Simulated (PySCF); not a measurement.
# C₂H₂BCl₃: core binding energies at several levels of theory, part 3 of 4

PySCF 2.14.0. Atoms count from 0. Earlier steps stand in the parts before.

### 7 Core-electron binding energies: HF, X2C

Job settings and geometry (Å):

```
{"job": {"kind": "xps", "xc": "HF"}, "charge": 0, "multiplicity": 1}
Cl     2.727741     0.260884    -0.742686
C      1.079288     0.494596    -0.346482
C      0.238236    -0.493085    -0.001430
B     -1.232524    -0.207378     0.344206
Cl    -1.889924     1.423317     0.338617
Cl    -2.304540    -1.529343     0.761880
H      0.765906     1.541802    -0.398444
H      0.615743    -1.519779     0.030507
```

With the program's defaults for keys left out, this is: delta-SCF UKS HF, pcX-2 on the ionised atom, pcseg-1 elsewhere, spin-free X2C.

Output:

```text
ground state, core basis on atom 0 (Cl), 148 functions
  cycle   1  E = -1483.92993246  |g| = 5.75e-01
  cycle   2  E = -1484.01731946  |g| = 3.27e-01
  cycle   3  E = -1484.04540022  |g| = 5.56e-02
  cycle   4  E = -1484.04711103  |g| = 1.53e-02
  cycle   5  E = -1484.04721668  |g| = 5.33e-03
  cycle   6  E = -1484.04723734  |g| = 2.42e-03
  cycle   7  E = -1484.04724043  |g| = 6.91e-04
  cycle   8  E = -1484.04724086  |g| = 2.25e-04
  E(ground) = -1484.04724086 Eh
hole in Cl 1s of atom 0
  cycle   1  E = -1378.80421756  |g| = 5.42e+00
  cycle   2  E = -1379.89683052  |g| = 1.15e+00
  cycle   3  E = -1380.02005324  |g| = 1.25e-01
  cycle   4  E = -1380.02447290  |g| = 3.60e-02
  cycle   5  E = -1380.02513677  |g| = 8.57e-03
  cycle   6  E = -1380.02523588  |g| = 4.92e-03
  cycle   7  E = -1380.02526449  |g| = 1.65e-03
  cycle   8  E = -1380.02526969  |g| = 6.35e-04
  cycle   9  E = -1380.02527026  |g| = 2.14e-04
  E(ion) = -1380.02527026 Eh   <S^2> = 0.7528   hole on atom = 1.000   binding energy = 2830.582 eV
hole in Cl 2p of atom 0
  cycle   1  E = -1475.98606394  |g| = 1.63e+00
  cycle   2  E = -1476.38480295  |g| = 5.64e-01
  cycle   3  E = -1476.43857156  |g| = 4.70e-02
  cycle   4  E = -1476.44007515  |g| = 2.86e-02
  cycle   5  E = -1476.44059365  |g| = 9.38e-03
  cycle   6  E = -1476.44076218  |g| = 5.21e-03
  cycle   7  E = -1476.44080178  |g| = 1.98e-03
  cycle   8  E = -1476.44081033  |g| = 1.15e-03
  cycle   9  E = -1476.44081484  |g| = 9.48e-04
  cycle  10  E = -1476.44081840  |g| = 9.19e-04
  cycle  11  E = -1476.44082053  |g| = 9.27e-04
  cycle  12  E = -1476.44081125  |g| = 8.78e-04
  cycle  13  E = -1476.44077322  |g| = 6.02e-04
  cycle  14  E = -1476.44075133  |g| = 3.56e-04
  cycle  15  E = -1476.44074851  |g| = 1.33e-04
  E(ion) = -1476.44074851 Eh   <S^2> = 0.7711   hole on atom = 1.001   binding energy = 206.983 eV
  2p3/2 = 206.418 eV   2p1/2 = 208.024 eV
ground state, core basis on atom 1 (C), 137 functions
  cycle   1  E = -1483.86581672  |g| = 3.08e-02
  cycle   2  E = -1483.86597763  |g| = 7.59e-03
  cycle   3  E = -1483.86599419  |g| = 3.89e-03
  cycle   4  E = -1483.86599859  |g| = 7.30e-04
  cycle   5  E = -1483.86599898  |g| = 3.45e-04
  E(ground) = -1483.86599898 Eh
hole in C 1s of atom 1
  cycle   1  E = -1472.51459120  |g| = 1.49e+00
  cycle   2  E = -1472.73156477  |g| = 1.03e+00
  cycle   3  E = -1473.09305258  |g| = 1.52e-01
  cycle   4  E = -1473.10583186  |g| = 4.61e-02
  cycle   5  E = -1473.10795047  |g| = 2.77e-02
  cycle   6  E = -1473.10991967  |g| = 2.21e-02
  cycle   7  E = -1473.11207810  |g| = 1.90e-02
  cycle   8  E = -1473.11451475  |g| = 1.59e-02
  cycle   9  E = -1473.11730896  |g| = 6.46e-03
  cycle  10  E = -1473.11752010  |g| = 2.50e-03
  cycle  11  E = -1473.11754523  |g| = 8.17e-04
  cycle  12  E = -1473.11754642  |g| = 2.86e-04
  E(ion) = -1473.11754642 Eh   <S^2> = 1.1532   hole on atom = 1.000   binding energy = 292.480 eV
ground state, core basis on atom 2 (C), 137 functions
  cycle   1  E = -1483.86312817  |g| = 2.77e-02
  cycle   2  E = -1483.86322036  |g| = 8.01e-03
  cycle   3  E = -1483.86323368  |g| = 4.19e-03
  cycle   4  E = -1483.86323816  |g| = 3.84e-04
  E(ground) = -1483.86323816 Eh
hole in C 1s of atom 2
  cycle   1  E = -1472.60282531  |g| = 1.50e+00
  cycle   2  E = -1472.90432902  |g| = 8.79e-01
  cycle   3  E = -1473.17071225  |g| = 1.27e-01
  cycle   4  E = -1473.17886135  |g| = 3.26e-02
  cycle   5  E = -1473.17987312  |g| = 1.88e-02
  cycle   6  E = -1473.18066991  |g| = 1.18e-02
  cycle   7  E = -1473.18119426  |g| = 7.64e-03
  cycle   8  E = -1473.18144815  |g| = 4.97e-03
  cycle   9  E = -1473.18161495  |g| = 2.46e-03
  cycle  10  E = -1473.18164766  |g| = 8.87e-04
  cycle  11  E = -1473.18165087  |g| = 3.51e-04
  E(ion) = -1473.18165087 Eh   <S^2> = 0.8425   hole on atom = 1.000   binding energy = 290.661 eV
ground state, core basis on atom 3 (B), 137 functions
  cycle   1  E = -1483.85998476  |g| = 3.37e-02
  cycle   2  E = -1483.86020409  |g| = 9.48e-03
  cycle   3  E = -1483.86022735  |g| = 3.86e-03
  cycle   4  E = -1483.86023200  |g| = 8.72e-04
  cycle   5  E = -1483.86023228  |g| = 2.98e-04
  E(ground) = -1483.86023228 Eh
hole in B 1s of atom 3
  cycle   1  E = -1476.13191183  |g| = 1.16e+00
  cycle   2  E = -1476.22584154  |g| = 8.44e-01
  cycle   3  E = -1476.53476011  |g| = 1.90e-01
  cycle   4  E = -1476.55428893  |g| = 3.18e-02
  cycle   5  E = -1476.55544460  |g| = 1.73e-02
  cycle   6  E = -1476.55607693  |g| = 1.22e-02
  cycle   7  E = -1476.55667889  |g| = 8.40e-03
  cycle   8  E = -1476.55719756  |g| = 7.37e-03
  cycle   9  E = -1476.55753021  |g| = 6.89e-03
  cycle  10  E = -1476.55809956  |g| = 6.77e-03
  cycle  11  E = -1476.55889499  |g| = 6.19e-03
  cycle  12  E = -1476.56001931  |g| = 7.18e-03
  cycle  13  E = -1476.55976273  |g| = 3.94e-03
  cycle  14  E = -1476.56010168  |g| = 4.29e-03
  cycle  15  E = -1476.56013622  |g| = 1.75e-03
  cycle  16  E = -1476.56016152  |g| = 1.31e-03
  cycle  17  E = -1476.56017520  |g| = 7.95e-04
  cycle  18  E = -1476.56017740  |g| = 3.40e-04
  E(ion) = -1476.56017740 Eh   <S^2> = 1.1945   hole on atom = 1.000   binding energy = 198.645 eV
ground state, core basis on atom 4 (Cl), 148 functions
  cycle   1  E = -1484.04551283  |g| = 1.15e-01
  cycle   2  E = -1484.04571517  |g| = 9.80e-03
  cycle   3  E = -1484.04572513  |g| = 2.65e-03
  cycle   4  E = -1484.04572662  |g| = 8.32e-04
  cycle   5  E = -1484.04572697  |g| = 4.05e-04
  E(ground) = -1484.04572697 Eh
hole in Cl 1s of atom 4
  cycle   1  E = -1378.81929626  |g| = 5.42e+00
  cycle   2  E = -1379.92130157  |g| = 1.14e+00
  cycle   3  E = -1380.03342910  |g| = 1.02e-01
  cycle   4  E = -1380.03550554  |g| = 1.43e-02
  cycle   5  E = -1380.03562872  |g| = 5.45e-03
  cycle   6  E = -1380.03565513  |g| = 1.96e-03
  cycle   7  E = -1380.03566290  |g| = 1.02e-03
  cycle   8  E = -1380.03566430  |g| = 2.69e-04
  E(ion) = -1380.03566430 Eh   <S^2> = 0.7526   hole on atom = 1.000   binding energy = 2830.258 eV
hole in Cl 2p of atom 4
  cycle   1  E = -1475.99955975  |g| = 1.63e+00
  cycle   2  E = -1476.40264014  |g| = 5.49e-01
  cycle   3  E = -1476.44806405  |g| = 3.07e-02
  cycle   4  E = -1476.44868945  |g| = 1.11e-02
  cycle   5  E = -1476.44882312  |g| = 5.74e-03
  cycle   6  E = -1476.44886993  |g| = 2.11e-03
  cycle   7  E = -1476.44887822  |g| = 7.43e-04
  cycle   8  E = -1476.44887908  |g| = 2.75e-04
  E(ion) = -1476.44887908 Eh   <S^2> = 0.7580   hole on atom = 1.001   binding energy = 206.721 eV
  2p3/2 = 206.166 eV   2p1/2 = 207.772 eV
```

Run time: 46 s. Hardware: 1 thread of Arm Neoverse V1, shared host; peak memory 0.52 GiB.

The holes in one table. −ε is the ground-state orbital energy:

| hole | stands for | environment | ΔSCF (eV; 2p as the shell's mean) | −ε (eV) | ⟨S²⟩ |
| --- | --- | --- | --- | --- | --- |
| Cl1s on Cl0 | Cl0 | chlorine bonded to C | 2830.58 | 2863.8 | 0.753 |
| Cl2p on Cl0 | Cl0 | chlorine bonded to C | 206.95 | 219.3 | 0.771 |
| C1s on C1 | C1 | alkene CH | 292.48 (doubtful) | 308.9 | 1.153 |
| C1s on C2 | C2 | alkene CH | 290.66 | 306.4 | 0.842 |
| B1s on B3 | B3 | boron bonded to C, 2 Cl | 198.64 (doubtful) | 210.3 | 1.194 |
| Cl1s on Cl4 | Cl4, Cl5 | chlorine bonded to B | 2830.26 | 2863.4 | 0.753 |
| Cl2p on Cl4 | Cl4, Cl5 | chlorine bonded to B | 206.70 | 218.9 | 0.758 |

Each hole run stands for the others of its class of like atoms.

Doubtful: the ion did not converge, its hole moved, or its ⟨S²⟩ is well above 0.75.

With the spin-orbit splitting: Cl0 2p3/2 206.42, 2p1/2 208.02 eV; Cl4 2p3/2 206.17, 2p1/2 207.77 eV. The table gives each 2p level as the mean over the whole 2p shell (two parts 2p3/2, one part 2p1/2), which differs a little from the single hole in the log.

### 8 Core-electron binding energies: SCAN, X2C

Settings changed since step 7:

```diff
@@ -1,2 +1,2 @@
-{"job": {"kind": "xps", "xc": "HF"}, "charge": 0, "multiplicity": 1}
+{"job": {"kind": "xps", "basis": "pcX-1"}, "charge": 0, "multiplicity": 1}
 Cl     2.727741     0.260884    -0.742686
```

Method: delta-SCF UKS SCAN, pcX-1 on the ionised atom, pcseg-1 elsewhere, spin-free X2C.

Output:

```text
ground state, core basis on atom 0 (Cl), 128 functions
  cycle   1  E = -1486.90185056  |g| = 3.90e-01
  cycle   2  E = -1486.85560258  |g| = 5.43e-01
  cycle   3  E = -1486.93429016  |g| = 1.57e-01
  cycle   4  E = -1486.94146366  |g| = 4.11e-02
  cycle   5  E = -1486.94187678  |g| = 1.60e-02
  cycle   6  E = -1486.94194664  |g| = 3.70e-03
  cycle   7  E = -1486.94194725  |g| = 2.33e-03
  cycle   8  E = -1486.94195083  |g| = 5.36e-04
  cycle   9  E = -1486.94195068  |g| = 1.71e-04
  E(ground) = -1486.94388884 Eh
hole in Cl 1s of atom 0
  cycle   1  E = -1381.70471396  |g| = 5.47e+00
  cycle   2  E = -1380.48175299  |g| = 2.49e+00
  cycle   3  E = -1370.15537379  |g| = 3.77e+00
  cycle   4  E = -1382.51553252  |g| = 8.12e-01
  cycle   5  E = -1382.76181495  |g| = 6.05e-01
  cycle   6  E = -1382.94861146  |g| = 6.15e-02
  cycle   7  E = -1382.95000863  |g| = 4.31e-02
  cycle   8  E = -1382.95092207  |g| = 1.95e-02
  cycle   9  E = -1382.95112053  |g| = 5.85e-03
  cycle  10  E = -1382.95114019  |g| = 1.97e-03
  cycle  11  E = -1382.95114140  |g| = 4.50e-04
  E(ion) = -1382.96073702 Eh   <S^2> = 0.7525   hole on atom = 1.000   binding energy = 2829.526 eV
hole in Cl 2p of atom 0
  cycle   1  E = -1478.83817407  |g| = 1.69e+00
  cycle   2  E = -1477.13912350  |g| = 1.77e+00
  cycle   3  E = -1478.29131599  |g| = 1.13e+00
  cycle   4  E = -1479.25023058  |g| = 2.71e-01
  cycle   5  E = -1479.28403147  |g| = 1.82e-01
  cycle   6  E = -1479.30014008  |g| = 6.34e-02
  cycle   7  E = -1479.30215838  |g| = 2.89e-02
  cycle   8  E = -1479.30259912  |g| = 1.03e-02
  cycle   9  E = -1479.30265700  |g| = 1.85e-03
  cycle  10  E = -1479.30265750  |g| = 3.19e-04
  E(ion) = -1479.31317847 Eh   <S^2> = 0.7514   hole on atom = 1.001   binding energy = 207.642 eV
  2p3/2 = 207.029 eV   2p1/2 = 208.673 eV
ground state, core basis on atom 1 (C), 116 functions
  cycle   1  E = -1486.76316129  |g| = 2.73e-02
  cycle   2  E = -1486.76271730  |g| = 4.59e-02
  cycle   3  E = -1486.76325862  |g| = 1.07e-02
  cycle   4  E = -1486.76328909  |g| = 3.64e-03
  cycle   5  E = -1486.76328920  |g| = 1.13e-03
  cycle   6  E = -1486.76329548  |g| = 2.22e-04
  E(ground) = -1486.77901586 Eh
hole in C 1s of atom 1
  cycle   1  E = -1475.41913251  |g| = 1.51e+00
  cycle   2  E = -1469.58938510  |g| = 2.93e+00
  cycle   3  E = -1474.38979848  |g| = 1.24e+00
  cycle   4  E = -1475.70698512  |g| = 6.65e-01
  cycle   5  E = -1475.90830953  |g| = 4.12e-01
  cycle   6  E = -1475.99012710  |g| = 1.89e-01
  cycle   7  E = -1476.00930849  |g| = 3.70e-02
  cycle   8  E = -1476.01008363  |g| = 1.14e-02
  cycle   9  E = -1476.01020804  |g| = 7.56e-03
  cycle  10  E = -1476.01030763  |g| = 4.21e-03
  cycle  11  E = -1476.01035953  |g| = 3.38e-03
  cycle  12  E = -1476.01037731  |g| = 2.32e-03
  cycle  13  E = -1476.01038645  |g| = 9.01e-04
  cycle  14  E = -1476.01038956  |g| = 2.61e-04
  E(ion) = -1476.02117557 Eh   <S^2> = 0.8300   hole on atom = 1.000   binding energy = 292.736 eV
ground state, core basis on atom 2 (C), 116 functions
  cycle   1  E = -1486.76303960  |g| = 5.24e-02
  cycle   2  E = -1486.76049952  |g| = 1.09e-01
  cycle   3  E = -1486.76364272  |g| = 1.14e-02
  cycle   4  E = -1486.76367604  |g| = 5.18e-03
  cycle   5  E = -1486.76368373  |g| = 1.27e-03
  cycle   6  E = -1486.76368662  |g| = 3.96e-04
  E(ground) = -1486.77933902 Eh
hole in C 1s of atom 2
  cycle   1  E = -1475.49577461  |g| = 1.51e+00
  cycle   2  E = -1474.17700603  |g| = 2.11e+00
  cycle   3  E = -1475.88518716  |g| = 5.55e-01
  cycle   4  E = -1475.97804333  |g| = 4.01e-01
  cycle   5  E = -1476.07049107  |g| = 1.10e-01
  cycle   6  E = -1476.07523661  |g| = 4.09e-02
  cycle   7  E = -1476.07619285  |g| = 1.07e-02
  cycle   8  E = -1476.07627637  |g| = 4.76e-03
  cycle   9  E = -1476.07630119  |g| = 2.85e-03
  cycle  10  E = -1476.07631463  |g| = 1.52e-03
  cycle  11  E = -1476.07631940  |g| = 7.18e-04
  cycle  12  E = -1476.07631844  |g| = 4.01e-04
  E(ion) = -1476.08955661 Eh   <S^2> = 0.7863   hole on atom = 1.000   binding energy = 290.884 eV
ground state, core basis on atom 3 (B), 116 functions
  cycle   1  E = -1486.75813137  |g| = 4.09e-02
  cycle   2  E = -1486.75685446  |g| = 7.49e-02
  cycle   3  E = -1486.75844510  |g| = 1.28e-02
  cycle   4  E = -1486.75848242  |g| = 7.31e-03
  cycle   5  E = -1486.75849846  |g| = 1.44e-03
  cycle   6  E = -1486.75850104  |g| = 2.27e-04
  E(ground) = -1486.77690332 Eh
hole in B 1s of atom 3
  cycle   1  E = -1479.05068594  |g| = 1.18e+00
  cycle   2  E = -1476.02857967  |g| = 2.38e+00
  cycle   3  E = -1479.22617711  |g| = 5.78e-01
  cycle   4  E = -1479.37810563  |g| = 3.67e-01
  cycle   5  E = -1479.46853254  |g| = 1.94e-01
  cycle   6  E = -1479.47739832  |g| = 1.13e-01
  cycle   7  E = -1479.48287838  |g| = 6.48e-02
  cycle   8  E = -1479.48419659  |g| = 3.37e-02
  cycle   9  E = -1479.48463429  |g| = 2.14e-02
  cycle  10  E = -1479.48490607  |g| = 7.45e-03
  cycle  11  E = -1479.48496245  |g| = 2.77e-03
  cycle  12  E = -1479.48497224  |g| = 1.47e-03
  cycle  13  E = -1479.48497251  |g| = 1.27e-03
  cycle  14  E = -1479.48497340  |g| = 6.42e-04
  cycle  15  E = -1479.48497395  |g| = 2.95e-04
  E(ion) = -1479.49818654 Eh   <S^2> = 0.8597   hole on atom = 1.000   binding energy = 198.064 eV
ground state, core basis on atom 4 (Cl), 128 functions
  cycle   1  E = -1486.94462429  |g| = 3.13e-01
  cycle   2  E = -1486.94477256  |g| = 2.60e-02
  cycle   3  E = -1486.94474533  |g| = 1.46e-02
  cycle   4  E = -1486.94473575  |g| = 1.53e-02
  cycle   5  E = -1486.94480180  |g| = 2.11e-03
  cycle   6  E = -1486.94480094  |g| = 4.36e-04
  E(ground) = -1486.94455595 Eh
hole in Cl 1s of atom 4
  cycle   1  E = -1381.72429854  |g| = 5.47e+00
  cycle   2  E = -1382.20637319  |g| = 2.12e+00
  cycle   3  E = -1382.64515598  |g| = 7.64e-01
  cycle   4  E = -1382.84840618  |g| = 4.31e-01
  cycle   5  E = -1382.95073967  |g| = 1.66e-01
  cycle   6  E = -1382.96503278  |g| = 6.72e-02
  cycle   7  E = -1382.96732244  |g| = 3.01e-02
  cycle   8  E = -1382.96781453  |g| = 9.41e-03
  cycle   9  E = -1382.96785541  |g| = 3.26e-03
  cycle  10  E = -1382.96786410  |g| = 6.76e-04
  cycle  11  E = -1382.96786486  |g| = 1.27e-04
  E(ion) = -1382.97583568 Eh   <S^2> = 0.7521   hole on atom = 1.000   binding energy = 2829.133 eV
hole in Cl 2p of atom 4
  cycle   1  E = -1478.85867778  |g| = 1.71e+00
  cycle   2  E = -1478.84238798  |g| = 1.24e+00
  cycle   3  E = -1479.21673529  |g| = 3.84e-01
  cycle   4  E = -1479.29258910  |g| = 2.12e-01
  cycle   5  E = -1479.31666989  |g| = 8.07e-02
  cycle   6  E = -1479.32007850  |g| = 2.94e-02
  cycle   7  E = -1479.32056048  |g| = 8.12e-03
  cycle   8  E = -1479.32059489  |g| = 3.75e-03
  cycle   9  E = -1479.32060214  |g| = 9.36e-04
  cycle  10  E = -1479.32060131  |g| = 2.74e-04
  E(ion) = -1479.32925305 Eh   <S^2> = 0.7514   hole on atom = 1.001   binding energy = 207.223 eV
  2p3/2 = 206.623 eV   2p1/2 = 208.266 eV
```

It took 30 s on 1 thread of Arm Neoverse V1, shared host; peak memory 0.49 GiB.

The holes in one table. −ε is the ground-state orbital energy:

| hole | stands for | environment | ΔSCF (eV; 2p as the shell's mean) | −ε (eV) | ⟨S²⟩ |
| --- | --- | --- | --- | --- | --- |
| Cl1s on Cl0 | Cl0 | chlorine bonded to C | 2829.53 | 2764.7 | 0.752 |
| Cl2p on Cl0 | Cl0 | chlorine bonded to C | 207.58 | 194.4 | 0.751 |
| C1s on C1 | C1 | alkene CH | 292.74 | 276.3 | 0.830 |
| C1s on C2 | C2 | alkene CH | 290.88 | 274.2 | 0.786 |
| B1s on B3 | B3 | boron bonded to C, 2 Cl | 198.06 (doubtful) | 182.8 | 0.860 |
| Cl1s on Cl4 | Cl4, Cl5 | chlorine bonded to B | 2829.13 | 2764.2 | 0.752 |
| Cl2p on Cl4 | Cl4, Cl5 | chlorine bonded to B | 207.17 | 194.0 | 0.751 |

Each hole run stands for the others of its class of like atoms.

Doubtful: the ion did not converge, its hole moved, or its ⟨S²⟩ is well above 0.75.

With the spin-orbit splitting: Cl0 2p3/2 207.03, 2p1/2 208.67 eV; Cl4 2p3/2 206.62, 2p1/2 208.27 eV. The table gives each 2p level as the mean over the whole 2p shell (two parts 2p3/2, one part 2p1/2), which differs a little from the single hole in the log.

(Continued in part 4 of 4.)
